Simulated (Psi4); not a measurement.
# CuH2ClO (SMILES [OH2+][Cu-][Cl]) at HSE06/def2-SVPD

What is the vertical ionisation energy of CuH2ClO at HSE06/def2-SVPD? 

Program for the calculation: Psi4 1.11.

2 further runs of the same task are left out: 1 that didn't finish, 1 set aside as unsound or not needed.

### 1 The structure to begin with

CuH2ClO has 5 atoms, charge 0, and is taken as a singlet. As SMILES, `[OH2+][Cu-][Cl]`. The shape is that of a PBE0-D4/def2-TZVP optimisation. This is one conformer, not always the lowest.

Bond lengths: O1–Cu2 1.957 Å, Cu2–Cl3 2.072 Å, O1–H4 0.962 Å, O1–H5 0.962 Å. Angles: O1–Cu2–Cl3 179.4°, Cu2–O1–H4 115.2°, Cu2–O1–H5 115.2°, H4–O1–H5 107.1°.

### 2 Energy and forces at HSE06/def2-SVPD

Contents of run.py:

```python
import numpy as np
from ase.calculators.psi4 import Psi4
from ase import Atoms

a = Atoms(['O', 'Cu', 'Cl', 'H', 'H'], positions=[
    [-0.651300, 0.716900, -0.357000],
    [0.713600, -0.423800, 0.458100],
    [2.150600, -1.649200, 1.309900],
    [-1.560200, 0.489100, -0.137400],
    [-0.602700, 0.793300, -1.315100],
])
calc = Psi4(atoms=a, method='hse06', basis='def2-SVPD', memory='1600MB', num_threads=1, charge=0, multiplicity=1, label='clcuh2o', reference='rks')
calc.psi4.set_options({'puream': True, 'e_convergence': 1e-09, 'd_convergence': 1e-08, 'scf_type': 'pk', 'dft_radial_points': 99, 'dft_spherical_points': 590})
a.calc = calc

forces = a.get_forces()
print(f'energy: {a.get_potential_energy():.6f} eV')
print('forces / eV A^-1')
print(np.round(forces, 5))
```

Run with:

```sh
$ python run.py
```

clcuh2o.dat, shortened:

```text
[...]
  Running in c1 symmetry.
[...]
  Nuclear repulsion =  231.825758358598478
[...]
  Multiplicity = 1
[...]
  Nalpha       = 28
  Nbeta        = 28
[...]
    Number of basis functions: 100
[...]
   @RKS iter   1: -2173.84488874165481   -8.57048e-02   2.30892e-02 DIIS/ADIIS
[...]
   @RKS iter  13: -2176.35935549094347    1.36424e-12   5.82488e-09 DIIS
[...]
    Orbital Energies [Eh]
    ---------------------
    Doubly Occupied:
       1A   -323.346383     2A   -101.601417     3A    -38.942222
       4A    -34.117148     5A    -34.115923     6A    -34.115054
       7A    -19.319282     8A     -9.441904     9A     -7.177866
      10A     -7.173888    11A     -7.173824    12A     -4.338456
      13A     -2.822150    14A     -2.812621    15A     -2.811209
      16A     -1.120967    17A     -0.737858    18A     -0.642953
      19A     -0.529730    20A     -0.439610    21A     -0.322251
      22A     -0.302814    23A     -0.300094    24A     -0.274305
      25A     -0.274294    26A     -0.242539    27A     -0.236566
      28A     -0.234588
[...]
  @RKS Final Energy: -2176.35935549094347
   => Energetics <=
    Nuclear Repulsion Energy =            231.8257583585984776
    One-Electron Energy =               -3489.9931307944539185
    Two-Electron Energy =                1161.4838016426792819
    DFT Exchange-Correlation Energy =     -79.6757846977680799
    Empirical Dispersion Energy =           0.0000000000000000
    VV10 Nonlocal Energy =                  0.0000000000000000
    Total Energy =                      -2176.3593554909439263
[...]
 Multipole Moments:
 ------------------------------------------------------------------------------------
     Multipole            Electronic (a.u.)      Nuclear  (a.u.)        Total (a.u.)
 ------------------------------------------------------------------------------------
 L = 1.  Multiply by 2.5417464519 to convert [e a0] to [Debye]
 Dipole X            :          1.3982402           -3.8973649           -2.4991246
 Dipole Y            :         -0.8510383            2.4084058            1.5573675
 Dipole Z            :          0.9170471           -2.5466230           -1.6295759
 Magnitude           :                                                    3.3654918
[...]
  -Total Gradient:
     Atom            X                  Y                   Z
    ------   -----------------  -----------------  -----------------
       1       -0.001159290481     0.000456650880    -0.000860678489
       2        0.004276285652    -0.004061440466     0.002428716016
       3       -0.004783140906     0.004154753564    -0.002815962673
       4        0.001644675693    -0.000002242187    -0.000420793442
       5       -0.000011499862    -0.000529917997     0.001646509762
[...]
```

Standard output:

```text
energy: -59221.754550 eV
forces / eV A^-1
[[ 5.9610e-02 -2.3480e-02  4.4260e-02]
 [-2.1990e-01  2.0885e-01 -1.2489e-01]
 [ 2.4596e-01 -2.1365e-01  1.4480e-01]
 [-8.4570e-02  1.2000e-04  2.1640e-02]
 [ 5.9000e-04  2.7250e-02 -8.4670e-02]]
```

Wall time 35 s (1 thread of Intel Xeon 6975P-C (Granite Rapids), shared host); peak memory 0.87 GiB.

### 3 The doublet cation: a single-point energy at UHSE06/def2-SVPD

Contents of clcuh2o.xyz:

```xyz
5
ClCuH2O
O     -0.651300     0.716900    -0.357000
Cu     0.713600    -0.423800     0.458100
Cl     2.150600    -1.649200     1.309900
H     -1.560200     0.489100    -0.137400
H     -0.602700     0.793300    -1.315100
```

Contents of calc.py:

```python
import psi4

psi4.set_memory(1600000000)
psi4.set_num_threads(1)
psi4.core.set_output_file('clcuh2o.out', False)

with open('clcuh2o.xyz') as f:
    atoms = ''.join(f.readlines()[2:])
molecule = psi4.geometry('1 2\n' + atoms + 'symmetry c1')

psi4.set_options({
    'basis': 'def2-SVPD',
    'reference': 'uks',
    'puream': True,
    'e_convergence': 1e-09,
    'd_convergence': 1e-08,
    'scf_type': 'pk',
    'dft_radial_points': 99,
    'dft_spherical_points': 590,
    'maxiter': 200,
})

energy_value, wavefunction = psi4.energy("hse06", return_wfn=True)
psi4.oeprop(wavefunction, "QUADRUPOLE", "DIPOLE", "MAYER_INDICES")
print(f'total energy {energy_value:.8f} hartree = {energy_value * 27.211386:.5f} eV')
```

Run with:

```sh
$ python calc.py
```

clcuh2o.out, shortened:

```text
[...]
  Running in c1 symmetry.
[...]
  Nuclear repulsion =  231.825758358598478
[...]
  Multiplicity = 2
[...]
  Nalpha       = 28
  Nbeta        = 27
[...]
    Number of basis functions: 100
[...]
   @UKS iter   1: -2173.41502470061596    3.44159e-01   2.33711e-02 ADIIS/DIIS
[...]
   @UKS iter  21: -2176.02316211738344   -4.04725e-11   6.57546e-09 DIIS
[...]
   @S^2 Observed:                7.552793843E-01
[...]
  @UKS Final Energy: -2176.02316211738344
   => Energetics <=
    Nuclear Repulsion Energy =            231.8257583585984776
    One-Electron Energy =               -3473.6429251459776424
    Two-Electron Energy =                1145.1865868877421235
    DFT Exchange-Correlation Energy =     -79.3925822177461953
    Empirical Dispersion Energy =           0.0000000000000000
    VV10 Nonlocal Energy =                  0.0000000000000000
    Total Energy =                      -2176.0231621173834355
[...]
 Multipole Moments:
 ------------------------------------------------------------------------------------
     Multipole            Electronic (a.u.)      Nuclear  (a.u.)        Total (a.u.)
 ------------------------------------------------------------------------------------
 L = 1.  Multiply by 2.5417464519 to convert [e a0] to [Debye]
 Dipole X            :          2.2313772           -3.8973649           -1.6659876
 Dipole Y            :         -1.5632236            2.4084058            0.8451823
 Dipole Z            :          1.4104694           -2.5466230           -1.1361536
 Magnitude           :                                                    2.1864796
 L = 2.  Multiply by 1.3450342976 to convert [e a0^2] to [Debye ang]
 Quadrupole XX       :       -209.5001495          197.2288583          -12.2712912
 Quadrupole XY       :        154.3435401         -158.6241343           -4.2805942
[...]
```

The script printed:

```text
total energy -2176.02316212 hartree = -59212.60621 eV
```

It took 44 s on 1 thread of Intel Xeon 6975P-C (Granite Rapids), shared host; peak memory 0.83 GiB.

### 4 Outcome

Level: HSE06/def2-SVPD.

| quantity | value |
| --- | --- |
| singlet CuH2ClO: total energy | -2176.35936 Eh |
| singlet CuH2ClO: dipole moment | 8.55 D |
| singlet CuH2ClO: HOMO energy | -6.38 eV |
| singlet CuH2ClO: LUMO energy | -1.92 eV |
| singlet CuH2ClO: HOMO–LUMO gap | 4.46 eV |
| singlet CuH2ClO: largest force on an atom | 0.357 eV/Å |
| doublet cation: total energy | -2176.02316 Eh |
| doublet cation: HOMO energy (highest over α and β) | -14.08 eV |
| doublet cation: LUMO energy (lowest over α and β) | -12.04 eV |
| doublet cation: ⟨S²⟩ | 0.755 |
| vertical ionisation energy (to the doublet cation) | 9.148 eV |

The vertical ionisation energy comes to 9.15 eV (883 kJ/mol). The largest force (singlet CuH2ClO) is 0.36 eV/Å: the shape isn't a stationary point for this species at this level. −ε(HOMO) before ionisation, 6.38 eV, is 2.76 eV below this ionisation energy.
